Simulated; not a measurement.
# K3ErC2: what a guessed cell relaxes into

Aim: relax a trial structure of K3ErC2 and see where it ends.

Program: an electronic-structure code. Level of theory: DFT PBE, scalar-relativistic, plane waves, PAW; 4f electrons in the core of a trivalent norm-conserving potential. These are calculated values, not measurements.

**1. The structure to begin with**

The structure is tetragonal, space group P4/mmm (No. 123). Conventional cell: a = 4.520 Å, b = 4.520 Å, c = 9.139 Å, α = 90.00°, β = 90.00°, γ = 90.00°. Around K (site symmetry 4/mmm) lie 4 Er at 3.20 Å. K (site symmetry 4mm) is surrounded by 4 C at 2.67 Å and 1 K at 2.83 Å. Er (site symmetry 4/mmm) is surrounded by 6 K at 3.15 to 3.20 Å. C (site symmetry mmm) is surrounded by 4 K at 2.67 Å.

As a file:

```
K Er C
1.0
     4.51978    0.00000    0.00000
     0.00000    4.51978    0.00000
     0.00000    0.00000    9.13921
K Er C
3 1 2
Direct
  0.50000 0.50000 0.50000
  0.00000 0.00000 0.84492
  0.00000 0.00000 0.15508
  0.00000 0.00000 0.50000
  0.50000 0.00000 0.00000
  0.00000 0.50000 0.00000
```

Recipe of the guess: random cell by space group and Wyckoff sites (P4/mmm, No. 123). The dimensions are guesses.

**2. Probe: one point on a coarse mesh**

input.yaml reads:

```yaml
crystal:
  lattice:
    - [4.51978281, 0.0, 0.0]
    - [0.0, 4.51978281, 0.0]
    - [0.0, 0.0, 9.13920977]
  atoms:
    - { symbol: K, position: [0.5, 0.5, 0.5] }
    - { symbol: K, position: [0.0, 0.0, 0.84491664] }
    - { symbol: K, position: [0.0, 0.0, 0.15508336] }
    - { symbol: Er, position: [0.0, 0.0, 0.5] }
    - { symbol: C, position: [0.5, 0.0, 0.0] }
    - { symbol: C, position: [0.0, 0.5, 0.0] }
basis:
  ecutwfc: 770
kpoints:
  mp_grid: { grid: [4, 4, 2] }
hamiltonian:
  xc: pbe
  pseudopotentials:
    kind: paw
    paw: { Er: "pseudopotentials/pbe/nc/lanthanide_3plus/Er.nc.paw" }
scf:
  occupations: { method: gaussian, width: 0.1 }
  lower_state_search: "off"
output:
  forces: true
  stress: true
  eigenvalues: true
```

Run with:

```sh
> dft run input.yaml --threads 1 --pin off --max-ram 2560MiB --backend cpu --events-out ev --progress --plain --runs-dir out
```

What it wrote (excerpt; [...] marks lines left out):

```text
Warning: RAYON_NUM_THREADS=1 ignored (pool sized by the plan → 1); use --threads N
Er: read from a norm-conserving record beside PAW files; such a site has no one-centre terms, and under a hybrid no exact exchange with its core (scaled_semilocal), whatever hamiltonian.pseudopotentials.frozen_core_exchange says
[...]
Pseudopotentials: kind: paw
Pseudopotential: K, paw, valence charge 9, recommended cutoff 420 eV (normal), K.paw
Pseudopotential: Er, nc, valence charge 11, recommended cutoff 761.918815 eV (normal), <dir>
Pseudopotential: C, paw, valence charge 4, recommended cutoff 420 eV (normal), C.paw
Functional definition: PBE
[...]
Crystal: 6 atoms, lattice volume = 186.700 Å³
[...]
SCF converged after 14 iterations
Free energy (F): -6327.406576 eV
[...]
E sigma→0 (E₀):  -6327.373052 eV
Entropy (-TS):   -0.067048 eV (-11.175 meV/atom)
Fermi energy:    4.174719 eV
[...]
--- Forces (eV/Å), atoms counted from 1 ---
  atom   1  K      0.00000000     0.00000000     0.00000000
  atom   2  K      0.00000000     0.00000000    -0.98732184
  atom   3  K      0.00000000     0.00000000     0.98732184
  atom   4  Er    -0.00000000    -0.00000000     0.00000000
  atom   5  C     -0.00000000     0.00000000     0.00000000
  atom   6  C      0.00000000     0.00000000     0.00000000
[...]
--- Stress (GPa, compression-positive) ---
        3.089366       0.000000       0.000000
        0.000000       3.089366       0.000000
        0.000000       0.000000       7.298134
  P = ⅓ Tr σ = 4.4923 GPa (44.923 kbar)
--- Band table (eV; the first three rows and the last of 12) ---
[...]
```

Wall time 25 s (1 thread of Intel Xeon at 2.50GHz (Skylake/Cascade Lake), shared host); peak memory 0.58 GiB.

Read-out: pressure 4.5 GPa, largest force 0.99 eV/Å, gap on this mesh none (metal). A guess like this is first relaxed loosely on the coarse mesh.

(Continued in part 2 of 3.)
